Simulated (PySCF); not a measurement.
**C₈H₁₁+: a tour of settings**

Aim: see how C₈H₁₁+ (`C=CCC#C[C+](C)C`) answers to the choice of functional, basis, grid and SCF options.

The runs use PySCF 2.14.0, with density-fitted response routines of our own; the level of theory stands in each step. All values are computed, except where a source is named. Atoms count from 0, in the outputs and in this text.

### 1 The molecule as given

19 atoms, charge 1, multiplicity 1; geometry from: GFN2-xTB.

Bonds of the start (Å): C0–C1 1.32, C1–C2 1.50, C2–C3 1.41, C3–C4 1.22, C4–C5 1.36, C5–C6 1.47, C5–C7 1.47, C0–H8 1.08, C0–H9 1.08, C1–H10 1.08, C2–H11 1.10, C2–H12 1.10, C6–H13 1.09, C6–H14 1.09, C6–H15 1.09, C7–H16 1.09, C7–H17 1.09, C7–H18 1.09.

### 2 NMR shieldings: PBE0/pcSseg-1

What the job is given:

```
{"job": {"kind": "nmr", "xc": "PBE0", "basis": "pcSseg-1"}, "charge": 1, "multiplicity": 1}
C      4.088465     0.493027     0.197909
C      2.834172     0.168900     0.458561
C      1.942955    -0.481287    -0.564891
C      0.555372    -0.325432    -0.347899
C     -0.638281    -0.184146    -0.114403
C     -1.973263    -0.035058     0.113098
C     -2.943443    -0.568266    -0.847693
C     -2.433862     0.655448     1.320964
H      4.716535     0.948660     0.942395
H      4.539130     0.317488    -0.765161
H      2.397321     0.343446     1.430535
H      2.193448    -0.139802    -1.577763
H      2.141750    -1.565045    -0.578031
H     -2.472540    -0.965321    -1.742968
H     -3.524121    -1.363972    -0.372110
H     -3.673291     0.197052    -1.118231
H     -1.615643     0.963286     1.966318
H     -3.022297     1.533697     1.042623
H     -3.122210     0.016574     1.878895
```

With the program's defaults for keys left out, this is: GIAO PBE0/pcSseg-1 NMR shielding, non-relativistic, gas phase.

Launch:

```console
$ OMP_NUM_THREADS=1 python probes_run.py task.json out
```

One launch serves the whole session: the jobs run in the order shown.

Output:

```text
coarse grid: 15512 points
cycle   1  E = -310.5723713918  dE =  1.308e+00  |g| = 4.470e-01  |ddm| = 4.162e+00
cycle   2  E = -310.4675485751  dE =  1.048e-01  |g| = 7.221e-01  |ddm| = 1.209e+00
cycle   3  E = -310.6143153595  dE = -1.468e-01  |g| = 1.775e-01  |ddm| = 8.730e-01
cycle   4  E = -310.6220715847  dE = -7.756e-03  |g| = 9.571e-02  |ddm| = 2.210e-01
cycle   5  E = -310.6239544161  dE = -1.883e-03  |g| = 3.991e-02  |ddm| = 1.074e-01
cycle   6  E = -310.6243795259  dE = -4.251e-04  |g| = 7.537e-03  |ddm| = 4.085e-02
cycle   7  E = -310.6243940589  dE = -1.453e-05  |g| = 2.940e-03  |ddm| = 9.693e-03
cycle   8  E = -310.6243963193  dE = -2.260e-06  |g| = 6.379e-04  |ddm| = 2.982e-03
final grid: 148760 points
cycle   9  E = -310.6738921909  dE = -3.969e-05  |g| = 7.791e-03  |ddm| = 7.393e-02
cycle  10  E = -310.6738909849  dE =  1.206e-06  |g| = 8.202e-03  |ddm| = 1.565e-02
cycle  11  E = -310.6739073568  dE = -1.637e-05  |g| = 1.665e-03  |ddm| = 8.157e-03
cycle  12  E = -310.6739081029  dE = -7.461e-07  |g| = 4.652e-04  |ddm| = 1.832e-03
cycle  13  E = -310.6739081532  dE = -5.033e-08  |g| = 1.581e-04  |ddm| = 4.608e-04
cycle  14  E = -310.6739081597  dE = -6.502e-09  |g| = 2.079e-05  |ddm| = 1.678e-04
cycle  15  E = -310.6739081599  dE = -1.156e-10  |g| = 9.550e-06  |ddm| = 3.438e-05
converged SCF energy = -310.6739081599

GIAO shielding tensors (ppm)
atom      isotropic    diamagn.    paramagn.     s11        s22        s33       span
  0 C       48.764     251.296    -202.532    -71.239     52.265    165.267    236.506
  1 C       52.908     258.227    -205.319    -58.799     72.756    144.768    203.567
  2 C      146.977     260.128    -113.151    131.363    149.597    159.971     28.608
  3 C      -66.460     263.066    -329.526   -131.995    -77.831     10.446    142.441
  4 C       65.994     254.848    -188.853     -9.597      4.745    202.835    212.432
  5 C      -77.986     268.918    -346.904   -257.952   -136.485    160.478    418.430
  6 C      142.292     248.346    -106.054     95.831    154.855    176.189     80.359
  7 C      141.962     250.339    -108.377     95.245    155.575    175.066     79.821
  8 H       25.196      26.962      -1.766     22.272     24.606     28.709      6.437
  9 H       25.406      28.401      -2.995     21.631     25.149     29.438      7.807
 10 H       25.467      32.112      -6.646     23.511     24.642     28.247      4.737
 11 H       26.525      31.805      -5.280     22.477     26.413     30.684      8.207
 12 H       26.189      29.893      -3.704     21.705     25.475     31.387      9.682
 13 H       28.017      30.310      -2.293     24.105     27.875     32.071      7.965
 14 H       28.208      26.045       2.163     24.981     26.794     32.850      7.869
 15 H       27.998      26.354       1.644     24.750     27.163     32.081      7.331
 16 H       27.927      31.326      -3.399     24.003     28.002     31.776      7.773
 17 H       28.151      27.434       0.716     24.853     26.966     32.634      7.780
 18 H       28.071      27.106       0.964     24.798     27.088     32.327      7.530
```

Run time: 32 s. Hardware: 1 thread of Intel Xeon Platinum 8488C, shared host; peak memory 0.84 GiB.

The references, computed at this level on geometries of the same kind, shield at (ppm): ¹H TMS 31.72, ¹³C TMS 186.9. Their shielding less the atom's gives the shift. The references are single molecules in the gas phase. Atoms listed in one row are averaged.

```csv
atoms,environment,σ (ppm),δ (ppm)
C5,carbocation centre,-78.0,264.9
C3,alkyne carbon,-66.5,253.4
C0,terminal =CH2 carbon,48.8,138.2
C1,alkene CH,52.9,134.0
C4,alkyne carbon,66.0,120.9
"C6, C7",methyl carbon,142.1,44.8
C2,allylic sp3 CH2,147.0,39.9
H8,hydrogen on a terminal =CH2 carbon,25.20,6.52
H9,hydrogen on a terminal =CH2 carbon,25.41,6.31
H10,hydrogen on an alkene CH,25.47,6.25
"H11, H12",hydrogen on an allylic sp3 CH2,26.36,5.36
"H13, H14, H15, H16, H17, H18",hydrogen on a methyl carbon,28.06,3.66
```

The run also stored atomic charges by several schemes (e):

```csv
atoms,Mulliken,IAO,Hirshfeld,ESP fit
C0,-0.10,-0.27,-0.06,-0.48
C1,-0.26,-0.15,-0.03,0.01
C2,-0.19,-0.30,-0.03,-0.14
C3,0.07,0.19,0.13,0.18
C4,0.28,-0.06,0.00,-0.26
C5,-0.51,0.26,0.19,0.59
"C6, C7",-0.15,-0.44,-0.08,-0.52
```

Mayer bond orders: C0–C1 2.00, C1–C2 1.00, C2–C3 1.25, C3–C4 1.92, C4–C5 1.17, C5–C6 1.18, C5–C7 1.17.

### 3 Excited states and response: PBE0/def2-SVPD

The job, as its differences from that of step 2:

```diff
@@ -1,2 +1,2 @@
-{"job": {"kind": "nmr", "xc": "PBE0", "basis": "pcSseg-1"}, "charge": 1, "multiplicity": 1}
+{"job": {"kind": "uv", "xc": "PBE0", "basis": "def2-SVPD", "nstates": 6, "ntriplets": 2}, "charge": 1, "multiplicity": 1}
 C      4.088465     0.493027     0.197909
```

Method: TDDFT PBE0/def2-SVPD, vertical, gas phase, core orbitals frozen in the response.

Output:

```text
coarse grid: 15512 points
cycle   1  E = -310.4053419686  dE =  1.235e+00  |g| = 4.331e-01  |ddm| = 1.366e+01
cycle   2  E = -310.3016066824  dE =  1.037e-01  |g| = 7.066e-01  |ddm| = 4.351e+00
cycle   3  E = -310.4462658204  dE = -1.447e-01  |g| = 1.701e-01  |ddm| = 1.773e+00
cycle   4  E = -310.4533777129  dE = -7.112e-03  |g| = 9.523e-02  |ddm| = 4.710e-01
cycle   5  E = -310.4553033747  dE = -1.926e-03  |g| = 3.885e-02  |ddm| = 2.579e-01
cycle   6  E = -310.4557150940  dE = -4.117e-04  |g| = 7.369e-03  |ddm| = 1.058e-01
cycle   7  E = -310.4557293164  dE = -1.422e-05  |g| = 2.877e-03  |ddm| = 2.475e-02
cycle   8  E = -310.4557315521  dE = -2.236e-06  |g| = 6.239e-04  |ddm| = 1.038e-02
final grid: 148760 points
cycle   9  E = -310.5045600603  dE = -3.875e-05  |g| = 7.433e-03  |ddm| = 1.962e-01
cycle  10  E = -310.5045587782  dE =  1.282e-06  |g| = 7.864e-03  |ddm| = 4.870e-02
cycle  11  E = -310.5045742439  dE = -1.547e-05  |g| = 1.656e-03  |ddm| = 2.027e-02
cycle  12  E = -310.5045750042  dE = -7.603e-07  |g| = 4.476e-04  |ddm| = 3.976e-03
cycle  13  E = -310.5045750530  dE = -4.874e-08  |g| = 1.354e-04  |ddm| = 1.242e-03
cycle  14  E = -310.5045750579  dE = -4.951e-09  |g| = 2.136e-05  |ddm| = 4.502e-04
cycle  15  E = -310.5045750581  dE = -1.264e-10  |g| = 9.944e-06  |ddm| = 1.199e-04
converged SCF energy = -310.5045750581

Static polarisability (au): isotropic 109.407, principal 60.766 78.875 188.580

Singlet excitations
state   eV       nm        f      main configurations
  1   2.2120    560.5   0.06389   H->L 0.99
  2   2.7937    443.8   0.00303   H-1->L 0.95
  3   4.6151    268.6   0.00350   H-3->L 0.91
  4   4.9844    248.7   0.39211   H-2->L 0.87
  5   5.5585    223.1   0.00062   H-4->L 0.94
  6   5.9565    208.1   0.00762   H-6->L 0.74, H-5->L 0.21

Triplet excitations (Tamm-Dancoff, eV): 1.9037 2.4492
```

Run time: 45 s. Hardware: 1 thread of Intel Xeon Platinum 8488C, shared host; peak memory 0.98 GiB.

Frontier orbitals and where they lie:

```csv
orbital,eV,atoms
HOMO−3,-14.00,"C0 26 %, C1 18 %, H9 13 %"
HOMO−2,-13.91,"C4 34 %, C3 22 %, C5 13 %"
HOMO−1,-12.91,"C4 30 %, C3 29 %, C2 10 %"
HOMO,-11.34,"C1 39 %, C0 38 %, C2 7 %"
LUMO,-8.40,"C5 34 %, C3 24 %, C4 11 %"
LUMO+1,-4.09,"C4 29 %, C3 29 %, C2 9 %"
LUMO+2,-3.55,"C0 28 %, C1 28 %, C2 9 %"
```

With each of the 6 states as a Gaussian band of 0.4 eV half-width at 1/e, the curve within the window shown has maxima at 559 nm (ε 2,600), 249 nm (ε 16,000) L/(mol cm). Beyond the last state computed it falls off for lack of states. The curve at chosen wavelengths:

nm, ε (L/mol/cm) and a bar:
```
      198        178 
      221       1589 ###
      244      15079 ##############################
      266       8302 #################
      289        836 ##
      312         37 
      335          2 
      358          8 
      380         34 
      403         99 
      426        237 
      449        517 #
      472        990 ##
      494       1565 ###
      517       2133 ####
      540       2503 #####
      563       2599 #####
      586       2447 #####
      608       2147 ####
      631       1765 ####
      654       1383 ###
      677       1044 ##
      700        766 ##
      722        559 #
      745        396 #
      768        277 #
```

Ground-state properties from the same run:

```csv
property,computed
polarisability (Å³),16.21
HOMO–LUMO gap (eV),2.94
−ε(HOMO) (eV),11.34
```

### 4 Shielding tensors: CAM-B3LYP/pcSseg-1

The job, as its differences from that of step 3:

```diff
@@ -1,2 +1,2 @@
-{"job": {"kind": "uv", "xc": "PBE0", "basis": "def2-SVPD", "nstates": 6, "ntriplets": 2}, "charge": 1, "multiplicity": 1}
+{"job": {"kind": "nmr", "xc": "CAM-B3LYP", "basis": "pcSseg-1", "pop": true}, "charge": 1, "multiplicity": 1}
 C      4.088465     0.493027     0.197909
```

With the program's defaults for keys left out, this is: GIAO CAM-B3LYP/pcSseg-1 NMR shielding, non-relativistic, gas phase.

Output:

```text
coarse grid: 15512 points
cycle   1  E = -310.7532609876  dE =  1.555e+00  |g| = 4.237e-01  |ddm| = 4.212e+00
cycle   2  E = -310.7678091694  dE = -1.455e-02  |g| = 3.942e-01  |ddm| = 9.804e-01
cycle   3  E = -310.8032510860  dE = -3.544e-02  |g| = 6.123e-02  |ddm| = 3.627e-01
cycle   4  E = -310.8036772662  dE = -4.262e-04  |g| = 5.161e-02  |ddm| = 8.744e-02
cycle   5  E = -310.8043268485  dE = -6.496e-04  |g| = 9.866e-03  |ddm| = 4.479e-02
cycle   6  E = -310.8043507115  dE = -2.386e-05  |g| = 3.349e-03  |ddm| = 1.036e-02
cycle   7  E = -310.8043554066  dE = -4.695e-06  |g| = 9.459e-04  |ddm| = 4.434e-03
final grid: 148760 points
cycle   8  E = -310.8742357355  dE = -3.487e-05  |g| = 4.263e-03  |ddm| = 3.187e-02
cycle   9  E = -310.8742372815  dE = -1.546e-06  |g| = 3.628e-03  |ddm| = 7.756e-03
cycle  10  E = -310.8742404154  dE = -3.134e-06  |g| = 4.804e-04  |ddm| = 3.155e-03
cycle  11  E = -310.8742404765  dE = -6.102e-08  |g| = 2.003e-04  |ddm| = 5.214e-04
cycle  12  E = -310.8742404895  dE = -1.303e-08  |g| = 4.863e-05  |ddm| = 2.466e-04
cycle  13  E = -310.8742404909  dE = -1.372e-09  |g| = 2.268e-05  |ddm| = 9.566e-05
cycle  14  E = -310.8742404914  dE = -5.248e-10  |g| = 9.706e-06  |ddm| = 6.002e-05
converged SCF energy = -310.8742404914

GIAO shielding tensors (ppm)
atom      isotropic    diamagn.    paramagn.     s11        s22        s33       span
  0 C       45.194     250.542    -205.348    -80.272     51.991    163.862    244.134
  1 C       49.897     257.715    -207.818    -68.015     74.821    142.884    210.899
  2 C      147.940     259.677    -111.737    133.559    149.130    161.131     27.572
  3 C      -80.436     264.704    -345.141   -156.446    -90.267      5.404    161.850
  4 C       71.120     257.601    -186.480    -12.632     -0.860    226.853    239.485
  5 C      -92.647     268.481    -361.128   -281.001   -157.422    160.482    441.483
  6 C      141.463     247.119    -105.656     95.497    152.146    176.746     81.249
  7 C      141.181     249.237    -108.056     94.947    152.897    175.700     80.754
  8 H       25.356      27.001      -1.645     22.343     24.718     29.007      6.664
  9 H       25.517      28.541      -3.024     21.733     25.218     29.600      7.866
 10 H       25.670      32.312      -6.642     23.683     24.786     28.541      4.858
 11 H       26.757      31.701      -4.944     22.658     26.650     30.964      8.306
 12 H       26.452      29.851      -3.399     22.004     25.726     31.626      9.622
 13 H       28.126      30.283      -2.157     24.152     28.102     32.124      7.972
 14 H       28.308      25.775       2.533     25.068     26.982     32.874      7.807
 15 H       28.107      26.076       2.032     24.840     27.337     32.145      7.305
 16 H       28.039      31.520      -3.481     24.052     28.221     31.844      7.792
 17 H       28.253      27.235       1.018     24.938     27.149     32.674      7.736
 18 H       28.175      26.842       1.334     24.887     27.266     32.373      7.486
```

Wall time 38 s (1 thread of Intel Xeon Platinum 8488C, shared host); peak memory 1 GiB.

Key values: δ C5 277.7, C3 265.5, C0 139.9, C1 135.2, H8 6.42, H9 6.26 ppm.

### 5 Excited states and response: wB97X-D/6-311G** in water

The job, as its differences from that of step 4:

```diff
@@ -1,2 +1,2 @@
-{"job": {"kind": "nmr", "xc": "CAM-B3LYP", "basis": "pcSseg-1", "pop": true}, "charge": 1, "multiplicity": 1}
+{"job": {"kind": "uv", "xc": "wB97X-D", "basis": "6-311G**", "solvent": "water", "nstates": 3, "ntriplets": 2, "tda": false}, "charge": 1, "multiplicity": 1}
 C      4.088465     0.493027     0.197909
```

Level: TDDFT wB97X-D/6-311G**, vertical, IEF-PCM water (non-equilibrium linear response), core orbitals frozen in the response.

Output:

```text
coarse grid: 15512 points
cycle   1  E = -311.1072773791  dE =  1.555e+00  |g| = 3.973e-01  |ddm| = 3.645e+00
cycle   2  E = -311.1325730237  dE = -2.530e-02  |g| = 2.983e-01  |ddm| = 7.421e-01
cycle   3  E = -311.1523628686  dE = -1.979e-02  |g| = 4.548e-02  |ddm| = 2.451e-01
cycle   4  E = -311.1528797108  dE = -5.168e-04  |g| = 2.557e-02  |ddm| = 1.023e-01
cycle   5  E = -311.1530434723  dE = -1.638e-04  |g| = 6.054e-03  |ddm| = 2.546e-02
cycle   6  E = -311.1530546069  dE = -1.113e-05  |g| = 2.963e-03  |ddm| = 8.230e-03
cycle   7  E = -311.1530580553  dE = -3.448e-06  |g| = 7.300e-04  |ddm| = 3.515e-03
final grid: 148760 points
cycle   8  E = -311.1436069494  dE = -2.332e-04  |g| = 4.809e-03  |ddm| = 7.525e-02
cycle   9  E = -311.1436114276  dE = -4.478e-06  |g| = 2.956e-03  |ddm| = 9.275e-03
cycle  10  E = -311.1436133930  dE = -1.965e-06  |g| = 6.056e-04  |ddm| = 2.449e-03
cycle  11  E = -311.1436135247  dE = -1.317e-07  |g| = 2.756e-04  |ddm| = 1.006e-03
cycle  12  E = -311.1436135460  dE = -2.130e-08  |g| = 5.654e-05  |ddm| = 2.460e-04
cycle  13  E = -311.1436135503  dE = -4.311e-09  |g| = 2.567e-05  |ddm| = 1.677e-04
cycle  14  E = -311.1436135511  dE = -8.330e-10  |g| = 1.111e-05  |ddm| = 6.791e-05
converged SCF energy = -311.1436135511

Static polarisability (au): isotropic 127.656, principal 67.631 93.986 221.351

Singlet excitations
state   eV       nm        f      main configurations
  1   2.9350    422.4   0.00025   H-1->L 0.94
  2   3.9105    317.1   0.16176   H->L 0.95
  3   4.9828    248.8   0.36432   H-2->L 0.91

Triplet excitations (Tamm-Dancoff, eV): 2.6542 2.9795
```

Wall time 39 s (1 thread of Intel Xeon Platinum 8488C, shared host); peak memory 1.1 GiB.

In short: HOMO -9.75 eV, LUMO -2.55 eV; lowest singlet 2.94 eV.

(Continued in part 2 of 2.)
